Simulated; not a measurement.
# AcAs (rocksalt): from the first guess to the electronic structure

Task: find the zero-pressure cell of AcAs (rocksalt) and describe its electrons. The cell was built by placing the elements on the sites of a structure type; the runs don't test whether it is the stable form.

Program: an electronic-structure code. Level of theory: DFT r²SCAN, scalar-relativistic, plane waves, PAW (the target; the first runs use scalar-relativistic PBE). These are calculated values, not measurements.

2 further runs of the same task are left out: 1 that didn't finish, 1 set aside as unsound or not needed.

## Step 1: The structure to begin with

The structure is cubic, space group Fm-3m (No. 225). The conventional cell has a = 6.840 Å, b = 6.840 Å, c = 6.840 Å, α = 90.00°, β = 90.00°, γ = 90.00°. Ac (site symmetry m-3m) is surrounded by 6 As at 3.42 Å. Around As (site symmetry m-3m) lie 6 Ac at 3.42 Å.

Structure file:

```cif
data_structure
_symmetry_space_group_name_H-M 'P 1'
_symmetry_Int_Tables_number 1
_cell_length_a 4.8368
_cell_length_b 4.8368
_cell_length_c 4.8368
_cell_angle_alpha 60.000
_cell_angle_beta 60.000
_cell_angle_gamma 60.000
_cell_volume 80.01
loop_
_atom_site_label
_atom_site_type_symbol
_atom_site_fract_x
_atom_site_fract_y
_atom_site_fract_z
_atom_site_occupancy
Ac1 Ac 0.50000 0.50000 0.50000 1
As1 As 0.00000 0.00000 0.00000 1
```

## Step 2: At the starting volume (PBE, 6×6×6 mesh)

Contents of input.yaml:

```yaml
crystal:
  lattice:
    - [0.0, 3.420165285, 3.420165285]
    - [3.420165285, 0.0, 3.420165285]
    - [3.420165285, 3.420165285, 0.0]
  atoms:
    - { symbol: Ac, position: [0.5, 0.5, 0.5] }
    - { symbol: As, position: [0.0, 0.0, 0.0] }
basis:
  ecutwfc: 600
  ecutrho_ratio: 5
kpoints:
  mp_grid: { grid: [6, 6, 6] }
hamiltonian:
  xc: pbe
scf:
  occupations: { method: gaussian, width: 0.05 }
output:
  forces: true
  stress: true
  eigenvalues: true
```

On the command line:

```
> dft run input.yaml --threads 2 --pin off --max-ram 3072MiB --backend cpu --events-out ev --progress --plain --runs-dir out
```

Standard output, cut to the lines that bear on the results:

```text
Warning: RAYON_NUM_THREADS=2 ignored (pool sized by the plan → 2); use --threads N
[...]
Pseudopotentials: kind: paw
Pseudopotential: Ac, paw, valence charge 21, recommended cutoff 590 eV (normal), Ac.paw
Pseudopotential: As, paw, valence charge 15, recommended cutoff 420 eV (normal), As.paw
Functional definition: PBE
[...]
Crystal: 2 atoms, lattice volume = 80.015 Å³
Basis set: ecut = 600 eV, 2685 PW (Γ), exchange–correlation on 90×90×90 points (8 copies of the dense FFT grid, shifted against one another)
Bands: 22, of which v1, the nominal top of the filled ones, is band 18 counted from 1 (17 counted from 0)
Symmetry: 48 space group operations
Space group: Fm-3m (ITA 225), of the structure as read, at distance tolerance 4.3e-5 Å
k-points: 16 of 216
[...]
SCF iter   1: F=—  HF=-20894.004498 eV  |F-HF|=—  |Δ(HF+E_count)|=         —  Δρ=3.98e-2  dr2=2.05e0  ethr=3.10e-3  ⟨swp⟩=9.8  Hψ=2134  notcnv=0
[...]
SCF iter   7: F=-20893.322579 eV  HF=-20893.322579 eV  |F-HF|=1.28e-9  |Δ(HF+E_count)|=   3.37e-6  Δρ=1.31e-5  dr2=8.48e-8  ethr=2.78e-10  ⟨swp⟩=7.2  Hψ=2208  notcnv=0
[...]
SCF converged after 7 iterations
Free energy (F): -20893.322579 eV
[...]
E sigma→0 (E₀):  -20893.322579 eV
Entropy (-TS):   -0.000000 eV (-0.000 meV/atom)
Fermi energy:    8.823584 eV
[...]
--- Forces (eV/Å), atoms counted from 1 ---
  atom   1  Ac     0.00000000    -0.00000000    -0.00000000
  atom   2  As    -0.00000000     0.00000000    -0.00000000
[...]
--- Stress (GPa, compression-positive) ---
       -7.399210      -0.000000       0.000000
       -0.000000      -7.399210      -0.000000
        0.000000       0.000000      -7.399210
  P = ⅓ Tr σ = -7.3992 GPa (-73.992 kbar)
--- Band table (eV; the first three rows and the last of 16) ---
  k-point 0: bands = ["-66.0637", "-66.0637", "-66.0637", "-66.0496", "-66.0496", "-26.7407", "-25.3069", "-25.3069", "-25.3014", "-25.3014", "-25.3014", "-6.2665", "-6.2665", "-6.2665", "-0.7263", "8.6842", "8.6842", "8.6842", "9.9373", "10.4346", "10.4346", "10.4346"]
[...]
```

Run time: 2.4 s. Hardware: 2 threads of Arm Neoverse V1, shared host; peak memory 0.51 GiB.

Result: volume 40.007 Å³/atom, pressure -7.40 GPa, gap on the mesh 0.28 eV.

## Step 3: Stepping to 38.034 Å³/atom (PBE, 6×6×6 mesh)

Changes to input.yaml since step 2:

```diff
@@ -2,5 +2,5 @@
   lattice:
-    - [0.0, 3.420165285, 3.420165285]
-    - [3.420165285, 0.0, 3.420165285]
-    - [3.420165285, 3.420165285, 0.0]
+    - [0.0, 3.3629776848, 3.3629776848]
+    - [3.3629776848, 0.0, 3.3629776848]
+    - [3.3629776848, 3.3629776848, 0.0]
   atoms:
```

On the command line:

```
> dft run input.yaml --threads 2 --pin off --max-ram 3072MiB --backend cpu --events-out ev --progress --plain --runs-dir out
```

Standard output, cut to the lines that bear on the results:

```text
Warning: RAYON_NUM_THREADS=2 ignored (pool sized by the plan → 2); use --threads N
[...]
[... 4 set-up lines as earlier in the session ...]
[...]
Crystal: 2 atoms, lattice volume = 76.068 Å³
Basis set: ecut = 600 eV, 2637 PW (Γ), exchange–correlation on 90×90×90 points (8 copies of the dense FFT grid, shifted against one another)
Bands: 22, of which v1, the nominal top of the filled ones, is band 18 counted from 1 (17 counted from 0)
[... 1 set-up line as earlier in the session ...]
Space group: Fm-3m (ITA 225), of the structure as read, at distance tolerance 4.2e-5 Å
k-points: 16 of 216
[...]
SCF iter   1: F=—  HF=-20894.178057 eV  |F-HF|=—  |Δ(HF+E_count)|=         —  Δρ=4.08e-2  dr2=2.02e0  ethr=3.10e-3  ⟨swp⟩=9.9  Hψ=2142  notcnv=0
[...]
SCF iter   7: F=-20893.487906 eV  HF=-20893.487906 eV  |F-HF|=5.98e-9  |Δ(HF+E_count)|=   2.77e-6  Δρ=9.59e-6  dr2=5.40e-8  ethr=2.78e-10  ⟨swp⟩=7.6  Hψ=2295  notcnv=0
[...]
SCF converged after 7 iterations
Free energy (F): -20893.487906 eV
[...]
E sigma→0 (E₀):  -20893.487902 eV
Entropy (-TS):   -0.000008 eV (-0.004 meV/atom)
Fermi energy:    9.373134 eV
[...]
--- Forces (eV/Å), atoms counted from 1 ---
  atom   1  Ac     0.00000000    -0.00000000    -0.00000000
  atom   2  As    -0.00000000     0.00000000    -0.00000000
[...]
--- Stress (GPa, compression-positive) ---
       -5.943549       0.000000      -0.000000
        0.000000      -5.943549       0.000000
       -0.000000       0.000000      -5.943549
  P = ⅓ Tr σ = -5.9435 GPa (-59.435 kbar)
--- Band table (eV; the first three rows and the last of 16) ---
  k-point 0: bands = ["-65.2447", "-65.2447", "-65.2447", "-65.2308", "-65.2308", "-25.9486", "-24.6940", "-24.6940", "-24.6875", "-24.6875", "-24.6875", "-5.4916", "-5.4916", "-5.4916", "-0.2456", "9.2664", "9.2664", "9.2664", "10.7659", "11.0453", "11.0453", "11.0453"]
[...]
```

It took 2.5 s on 2 threads of Arm Neoverse V1, shared host; peak memory 0.5 GiB.

This gives: volume 38.034 Å³/atom, pressure -5.94 GPa, mesh gap 0.21 eV.

## Step 4: Next volume: 36.132 Å³/atom (PBE, 6×6×6 mesh)

Changes to input.yaml since step 3:

```diff
@@ -2,5 +2,5 @@
   lattice:
-    - [0.0, 3.3629776848, 3.3629776848]
-    - [3.3629776848, 0.0, 3.3629776848]
-    - [3.3629776848, 3.3629776848, 0.0]
+    - [0.0, 3.3059670494, 3.3059670494]
+    - [3.3059670494, 0.0, 3.3059670494]
+    - [3.3059670494, 3.3059670494, 0.0]
   atoms:
```

On the command line:

```
> dft run input.yaml --threads 2 --pin off --max-ram 3072MiB --backend cpu --events-out ev --progress --plain --runs-dir out
```

Standard output, cut to the lines that bear on the results:

```text
Warning: RAYON_NUM_THREADS=2 ignored (pool sized by the plan → 2); use --threads N
[...]
[... 4 set-up lines as earlier in the session ...]
[...]
Crystal: 2 atoms, lattice volume = 72.265 Å³
Basis set: ecut = 600 eV, 2421 PW (Γ), exchange–correlation on 90×90×90 points (8 copies of the dense FFT grid, shifted against one another)
Bands: 22, of which v1, the nominal top of the filled ones, is band 18 counted from 1 (17 counted from 0)
[... 2 set-up lines as earlier in the session ...]
k-points: 16 of 216
[...]
SCF iter   1: F=—  HF=-20894.306326 eV  |F-HF|=—  |Δ(HF+E_count)|=         —  Δρ=4.19e-2  dr2=1.99e0  ethr=3.10e-3  ⟨swp⟩=9.4  Hψ=2104  notcnv=0
[...]
SCF iter   7: F=-20893.607357 eV  HF=-20893.607357 eV  |F-HF|=7.29e-9  |Δ(HF+E_count)|=   2.29e-6  Δρ=7.52e-6  dr2=3.12e-8  ethr=2.78e-10  ⟨swp⟩=7.3  Hψ=2227  notcnv=0
[...]
SCF converged after 7 iterations
Free energy (F): -20893.607357 eV
[...]
E sigma→0 (E₀):  -20893.607300 eV
Entropy (-TS):   -0.000113 eV (-0.057 meV/atom)
Fermi energy:    9.954690 eV
[...]
--- Forces (eV/Å), atoms counted from 1 ---
  atom   1  Ac     0.00000000    -0.00000000    -0.00000000
  atom   2  As    -0.00000000     0.00000000    -0.00000000
[...]
--- Stress (GPa, compression-positive) ---
       -4.023318       0.000000      -0.000000
        0.000000      -4.023318       0.000000
       -0.000000       0.000000      -4.023318
  P = ⅓ Tr σ = -4.0233 GPa (-40.233 kbar)
--- Band table (eV; the first three rows and the last of 16) ---
  k-point 0: bands = ["-64.3813", "-64.3813", "-64.3813", "-64.3676", "-64.3676", "-25.1166", "-24.0475", "-24.0475", "-24.0401", "-24.0401", "-24.0401", "-4.6776", "-4.6776", "-4.6776", "0.2634", "9.8852", "9.8852", "9.8852", "11.6509", "11.6880", "11.6880", "11.6880"]
[...]
```

Run time: 2.3 s. Hardware: 2 threads of Arm Neoverse V1, shared host; peak memory 0.49 GiB.

In short: volume 36.132 Å³/atom, pressure -4.02 GPa, mesh gap 0.14 eV.

## Step 5: Volume 34.326 Å³/atom (PBE, 6×6×6 mesh)

Changes to input.yaml since step 4:

```diff
@@ -2,5 +2,5 @@
   lattice:
-    - [0.0, 3.3059670494, 3.3059670494]
-    - [3.3059670494, 0.0, 3.3059670494]
-    - [3.3059670494, 3.3059670494, 0.0]
+    - [0.0, 3.2499228826, 3.2499228826]
+    - [3.2499228826, 0.0, 3.2499228826]
+    - [3.2499228826, 3.2499228826, 0.0]
   atoms:
```

On the command line:

```
> dft run input.yaml --threads 2 --pin off --max-ram 3072MiB --backend cpu --events-out ev --progress --plain --runs-dir out
```

Standard output, cut to the lines that bear on the results:

```text
Warning: RAYON_NUM_THREADS=2 ignored (pool sized by the plan → 2); use --threads N
[...]
[... 4 set-up lines as earlier in the session ...]
[...]
Crystal: 2 atoms, lattice volume = 68.651 Å³
Basis set: ecut = 600 eV, 2277 PW (Γ), exchange–correlation on 90×90×90 points (8 copies of the dense FFT grid, shifted against one another)
Bands: 22, of which v1, the nominal top of the filled ones, is band 18 counted from 1 (17 counted from 0)
[... 1 set-up line as earlier in the session ...]
Space group: Fm-3m (ITA 225), of the structure as read, at distance tolerance 4.1e-5 Å
k-points: 16 of 216
[...]
SCF iter   1: F=—  HF=-20894.380269 eV  |F-HF|=—  |Δ(HF+E_count)|=         —  Δρ=4.30e-2  dr2=1.98e0  ethr=3.10e-3  ⟨swp⟩=9.5  Hψ=2120  notcnv=0
[...]
SCF iter   7: F=-20893.671916 eV  HF=-20893.671916 eV  |F-HF|=8.29e-9  |Δ(HF+E_count)|=   2.08e-6  Δρ=7.03e-6  dr2=2.36e-8  ethr=2.78e-10  ⟨swp⟩=7.5  Hψ=2186  notcnv=0
[...]
SCF converged after 7 iterations
Free energy (F): -20893.671916 eV
[...]
E sigma→0 (E₀):  -20893.671636 eV
Entropy (-TS):   -0.000560 eV (-0.280 meV/atom)
Fermi energy:    10.560766 eV
[...]
--- Forces (eV/Å), atoms counted from 1 ---
  atom   1  Ac     0.00000000    -0.00000000    -0.00000000
  atom   2  As    -0.00000000     0.00000000     0.00000000
[...]
--- Stress (GPa, compression-positive) ---
       -1.591339       0.000000       0.000000
        0.000000      -1.591339      -0.000000
       -0.000000       0.000000      -1.591339
  P = ⅓ Tr σ = -1.5913 GPa (-15.913 kbar)
--- Band table (eV; the first three rows and the last of 16) ---
  k-point 0: bands = ["-63.4833", "-63.4833", "-63.4833", "-63.4701", "-63.4701", "-24.2546", "-23.3807", "-23.3807", "-23.3721", "-23.3721", "-23.3721", "-3.8338", "-3.8338", "-3.8338", "0.7931", "10.5318", "10.5318", "10.5318", "12.3553", "12.3553", "12.3553", "12.5815"]
[...]
```

Run time: 2.1 s. Hardware: 2 threads of Arm Neoverse V1, shared host; peak memory 0.48 GiB.

In short: volume 34.326 Å³/atom, pressure -1.59 GPa, mesh gap 0.06 eV.

## Step 6: Next volume: 33.374 Å³/atom (PBE, 6×6×6 mesh)

Changes to input.yaml since step 5:

```diff
@@ -2,5 +2,5 @@
   lattice:
-    - [0.0, 3.2499228826, 3.2499228826]
-    - [3.2499228826, 0.0, 3.2499228826]
-    - [3.2499228826, 3.2499228826, 0.0]
+    - [0.0, 3.2196076636, 3.2196076636]
+    - [3.2196076636, 0.0, 3.2196076636]
+    - [3.2196076636, 3.2196076636, 0.0]
   atoms:
```

On the command line:

```
> dft run input.yaml --threads 2 --pin off --max-ram 3072MiB --backend cpu --events-out ev --progress --plain --runs-dir out
```

Standard output, cut to the lines that bear on the results:

```text
Warning: RAYON_NUM_THREADS=2 ignored (pool sized by the plan → 2); use --threads N
[...]
[... 4 set-up lines as earlier in the session ...]
[...]
Crystal: 2 atoms, lattice volume = 66.748 Å³
Basis set: ecut = 600 eV, 2229 PW (Γ), exchange–correlation on 90×90×90 points (8 copies of the dense FFT grid, shifted against one another)
Bands: 22, of which v1, the nominal top of the filled ones, is band 18 counted from 1 (17 counted from 0)
[... 2 set-up lines as earlier in the session ...]
k-points: 16 of 216
[...]
SCF iter   1: F=—  HF=-20894.395783 eV  |F-HF|=—  |Δ(HF+E_count)|=         —  Δρ=4.37e-2  dr2=1.98e0  ethr=3.10e-3  ⟨swp⟩=9.4  Hψ=2083  notcnv=0
[...]
SCF iter   7: F=-20893.681703 eV  HF=-20893.681703 eV  |F-HF|=4.56e-8  |Δ(HF+E_count)|=   2.65e-7  Δρ=9.70e-6  dr2=7.50e-8  ethr=2.78e-10  ⟨swp⟩=10.1  Hψ=2120  notcnv=0
[...]
SCF converged after 7 iterations
Free energy (F): -20893.681703 eV
[...]
E sigma→0 (E₀):  -20893.681316 eV
Entropy (-TS):   -0.000773 eV (-0.386 meV/atom)
Fermi energy:    10.903195 eV
[...]
--- Forces (eV/Å), atoms counted from 1 ---
  atom   1  Ac     0.00000000    -0.00000000     0.00000000
  atom   2  As    -0.00000000     0.00000000    -0.00000000
[...]
--- Stress (GPa, compression-positive) ---
       -0.018734      -0.000000       0.000000
        0.000000      -0.018734      -0.000000
       -0.000000       0.000000      -0.018734
  P = ⅓ Tr σ = -0.0187 GPa (-0.187 kbar)
--- Band table (eV; the first three rows and the last of 16) ---
  k-point 0: bands = ["-62.9768", "-62.9768", "-62.9768", "-62.9639", "-62.9639", "-23.7694", "-23.0089", "-23.0089", "-22.9995", "-22.9995", "-22.9995", "-3.3583", "-3.3583", "-3.3583", "1.0915", "10.8974", "10.8974", "10.8974", "12.7320", "12.7320", "12.7320", "13.1105"]
[...]
```

It took 2.1 s on 2 threads of Arm Neoverse V1, shared host; peak memory 0.48 GiB.

Result: volume 33.374 Å³/atom, pressure -0.02 GPa, mesh gap 0.01 eV.

## Step 7: First run at r²SCAN

Changes to input.yaml since step 6:

```diff
@@ -12,5 +12,5 @@
 kpoints:
-  mp_grid: { grid: [6, 6, 6] }
+  mp_grid: { grid: [10, 10, 10] }
 hamiltonian:
-  xc: pbe
+  xc: r2scan
 scf:
```

On the command line:

```
> dft run input.yaml --threads 2 --pin off --max-ram 3072MiB --backend cpu --events-out ev --progress --plain --runs-dir out
```

Standard output, cut to the lines that bear on the results:

```text
Warning: RAYON_NUM_THREADS=2 ignored (pool sized by the plan → 2); use --threads N
[...]
[... 2 set-up lines as earlier in the session ...]
Pseudopotential: As, paw, valence charge 15, recommended cutoff 500 eV (meta_gga), As.paw
Functional definition: r2SCAN
[...]
Crystal: 2 atoms, lattice volume = 66.748 Å³
Basis set: ecut = 600 eV, 2229 PW (Γ), exchange–correlation on 180×180×180 points (64 copies of the dense FFT grid, shifted against one another)
Bands: 22, of which v1, the nominal top of the filled ones, is band 18 counted from 1 (17 counted from 0)
[... 2 set-up lines as earlier in the session ...]
k-points: 47 of 1000
[...]
SCF iter   1: F=—  HF=-20910.992354 eV  |F-HF|=—  |Δ(HF+E_count)|=         —  Δρ=3.93e-2  dr2=1.30e0  dr2_τ=5.28e-3  ethr=3.10e-3  ⟨swp⟩=9.6  Hψ=6314  notcnv=0
[...]
SCF iter   8: F=-20910.862834 eV  HF=-20910.862834 eV  |F-HF|=6.13e-9  |Δ(HF+E_count)|=   1.66e-8  Δρ=2.84e-6  dr2=1.15e-8  dr2_τ=1.87e-10  ethr=5.86e-11  ⟨swp⟩=2.7  Hψ=3872  notcnv=0
[...]
SCF converged after 8 iterations
Free energy (F): -20910.862834 eV
[...]
E sigma→0 (E₀):  -20910.862834 eV
Fermi energy:    10.939343 eV
[...]
--- Forces (eV/Å), atoms counted from 1 ---
  atom   1  Ac     0.00000000    -0.00000000     0.00000000
  atom   2  As    -0.00000000     0.00000000    -0.00000000
[...]
--- Stress (GPa, compression-positive) ---
        0.097299      -0.000000       0.000000
        0.000000       0.097299       0.000000
        0.000000       0.000000       0.097299
  P = ⅓ Tr σ = 0.0973 GPa (0.973 kbar)
--- Band table (eV; the first three rows and the last of 47) ---
  k-point 0: bands = ["-64.5513", "-64.5513", "-64.5513", "-64.5344", "-64.5344", "-24.7861", "-23.6201", "-23.6201", "-23.6099", "-23.6099", "-23.6099", "-3.9696", "-3.9696", "-3.9696", "0.6445", "10.7684", "10.7684", "10.7684", "12.9828", "12.9828", "12.9828", "13.7104"]
[...]
```

Wall time 11 s (2 threads of Arm Neoverse V1, shared host); peak memory 0.91 GiB.

Read off: volume 33.374 Å³/atom, pressure 0.10 GPa, gap on the mesh 0.34 eV.

## Step 8: Stepping to 33.508 Å³/atom

Changes to input.yaml since step 7:

```diff
@@ -2,5 +2,5 @@
   lattice:
-    - [0.0, 3.2196076636, 3.2196076636]
-    - [3.2196076636, 0.0, 3.2196076636]
-    - [3.2196076636, 3.2196076636, 0.0]
+    - [0.0, 3.2238947628, 3.2238947628]
+    - [3.2238947628, 0.0, 3.2238947628]
+    - [3.2238947628, 3.2238947628, 0.0]
   atoms:
```

On the command line:

```
> dft run input.yaml --threads 2 --pin off --max-ram 3072MiB --backend cpu --events-out ev --progress --plain --runs-dir out
```

Standard output, cut to the lines that bear on the results:

```text
Warning: RAYON_NUM_THREADS=2 ignored (pool sized by the plan → 2); use --threads N
[...]
[... 4 set-up lines as earlier in the session ...]
[...]
Crystal: 2 atoms, lattice volume = 67.015 Å³
Basis set: ecut = 600 eV, 2229 PW (Γ), exchange–correlation on 180×180×180 points (64 copies of the dense FFT grid, shifted against one another)
Bands: 22, of which v1, the nominal top of the filled ones, is band 18 counted from 1 (17 counted from 0)
[... 2 set-up lines as earlier in the session ...]
k-points: 47 of 1000
[...]
SCF iter   1: F=—  HF=-20910.991986 eV  |F-HF|=—  |Δ(HF+E_count)|=         —  Δρ=3.92e-2  dr2=1.30e0  dr2_τ=5.21e-3  ethr=3.10e-3  ⟨swp⟩=9.6  Hψ=6349  notcnv=0
[...]
SCF iter   8: F=-20910.862780 eV  HF=-20910.862780 eV  |F-HF|=6.02e-9  |Δ(HF+E_count)|=   1.86e-8  Δρ=2.81e-6  dr2=1.13e-8  dr2_τ=1.84e-10  ethr=5.78e-11  ⟨swp⟩=2.7  Hψ=3867  notcnv=0
[...]
SCF converged after 8 iterations
Free energy (F): -20910.862780 eV
[...]
E sigma→0 (E₀):  -20910.862780 eV
Fermi energy:    10.889891 eV
[...]
--- Forces (eV/Å), atoms counted from 1 ---
  atom   1  Ac     0.00000000    -0.00000000    -0.00000000
  atom   2  As    -0.00000000     0.00000000    -0.00000000
[...]
--- Stress (GPa, compression-positive) ---
       -0.157054       0.000000      -0.000000
        0.000000      -0.157054      -0.000000
       -0.000000       0.000000      -0.157054
  P = ⅓ Tr σ = -0.1571 GPa (-1.571 kbar)
--- Band table (eV; the first three rows and the last of 47) ---
  k-point 0: bands = ["-64.6248", "-64.6248", "-64.6248", "-64.6079", "-64.6079", "-24.8561", "-23.6748", "-23.6748", "-23.6647", "-23.6647", "-23.6647", "-4.0382", "-4.0382", "-4.0382", "0.6012", "10.7155", "10.7155", "10.7155", "12.9285", "12.9285", "12.9285", "13.6322"]
[...]
```

Wall time 10 s (2 threads of Arm Neoverse V1, shared host); peak memory 0.92 GiB.

Read off: volume 33.508 Å³/atom, pressure -0.16 GPa, gap on the mesh 0.35 eV.

## Step 9: Next volume: 33.425 Å³/atom

Changes to input.yaml since step 8:

```diff
@@ -2,5 +2,5 @@
   lattice:
-    - [0.0, 3.2238947628, 3.2238947628]
-    - [3.2238947628, 0.0, 3.2238947628]
-    - [3.2238947628, 3.2238947628, 0.0]
+    - [0.0, 3.2212378755, 3.2212378755]
+    - [3.2212378755, 0.0, 3.2212378755]
+    - [3.2212378755, 3.2212378755, 0.0]
   atoms:
```

On the command line:

```
> dft run input.yaml --threads 2 --pin off --max-ram 3072MiB --backend cpu --events-out ev --progress --plain --runs-dir out
```

Standard output, cut to the lines that bear on the results:

```text
Warning: RAYON_NUM_THREADS=2 ignored (pool sized by the plan → 2); use --threads N
[...]
[... 4 set-up lines as earlier in the session ...]
[...]
Crystal: 2 atoms, lattice volume = 66.850 Å³
Basis set: ecut = 600 eV, 2229 PW (Γ), exchange–correlation on 180×180×180 points (64 copies of the dense FFT grid, shifted against one another)
Bands: 22, of which v1, the nominal top of the filled ones, is band 18 counted from 1 (17 counted from 0)
[... 2 set-up lines as earlier in the session ...]
k-points: 47 of 1000
[...]
SCF iter   1: F=—  HF=-20910.992276 eV  |F-HF|=—  |Δ(HF+E_count)|=         —  Δρ=3.93e-2  dr2=1.30e0  dr2_τ=5.25e-3  ethr=3.10e-3  ⟨swp⟩=9.6  Hψ=6316  notcnv=0
[...]
SCF iter   8: F=-20910.862863 eV  HF=-20910.862863 eV  |F-HF|=5.97e-9  |Δ(HF+E_count)|=   1.67e-8  Δρ=2.81e-6  dr2=1.12e-8  dr2_τ=1.84e-10  ethr=5.86e-11  ⟨swp⟩=2.7  Hψ=3844  notcnv=0
[...]
SCF converged after 8 iterations
Free energy (F): -20910.862863 eV
[...]
E sigma→0 (E₀):  -20910.862863 eV
Fermi energy:    10.920511 eV
[...]
--- Forces (eV/Å), atoms counted from 1 ---
  atom   1  Ac     0.00000000    -0.00000000    -0.00000000
  atom   2  As    -0.00000000     0.00000000     0.00000000
[...]
--- Stress (GPa, compression-positive) ---
        0.000044      -0.000000      -0.000000
        0.000000       0.000044       0.000000
        0.000000      -0.000000       0.000044
  P = ⅓ Tr σ = 0.0000 GPa (0.000 kbar)
--- Band table (eV; the first three rows and the last of 47) ---
  k-point 0: bands = ["-64.5793", "-64.5793", "-64.5793", "-64.5624", "-64.5624", "-24.8127", "-23.6409", "-23.6409", "-23.6307", "-23.6307", "-23.6307", "-3.9957", "-3.9957", "-3.9957", "0.6280", "10.7483", "10.7483", "10.7483", "12.9621", "12.9621", "12.9621", "13.6806"]
[...]
```

It took 11 s on 2 threads of Arm Neoverse V1, shared host; peak memory 0.92 GiB.

Result: volume 33.425 Å³/atom, pressure 0.00 GPa, gap on the mesh 0.34 eV.

## Step 10: The volume search in one table

| step | level | mesh | relaxed | volume (Å³/atom) | pressure (GPa) |
| --- | --- | --- | --- | --- | --- |
| 2 | PBE | 6×6×6 | nothing | 40.007 | -7.40 |
| 3 | PBE | 6×6×6 | nothing | 38.034 | -5.94 |
| 4 | PBE | 6×6×6 | nothing | 36.132 | -4.02 |
| 5 | PBE | 6×6×6 | nothing | 34.326 | -1.59 |
| 6 | PBE | 6×6×6 | nothing | 33.374 | -0.02 |
| 7 | r²SCAN | 10×10×10 | nothing | 33.374 | 0.10 |
| 8 | r²SCAN | 10×10×10 | nothing | 33.508 | -0.16 |
| 9 | r²SCAN | 10×10×10 | nothing | 33.425 | 0.00 |

The cell before and after:

| cell as typed | before | after | change |
| --- | --- | --- | --- |
| a (Å) | 4.837 | 4.556 | -5.8 % |
| b (Å) | 4.837 | 4.556 | -5.8 % |
| c (Å) | 4.837 | 4.556 | -5.8 % |
| volume (Å³/atom) | 40.007 | 33.425 | -16.5 % |
| shortest distance (Å) | 3.420 | 3.221 | -5.8 % |
| space group | Fm-3m | Fm-3m | same |

(Continued in part 2 of 2.)
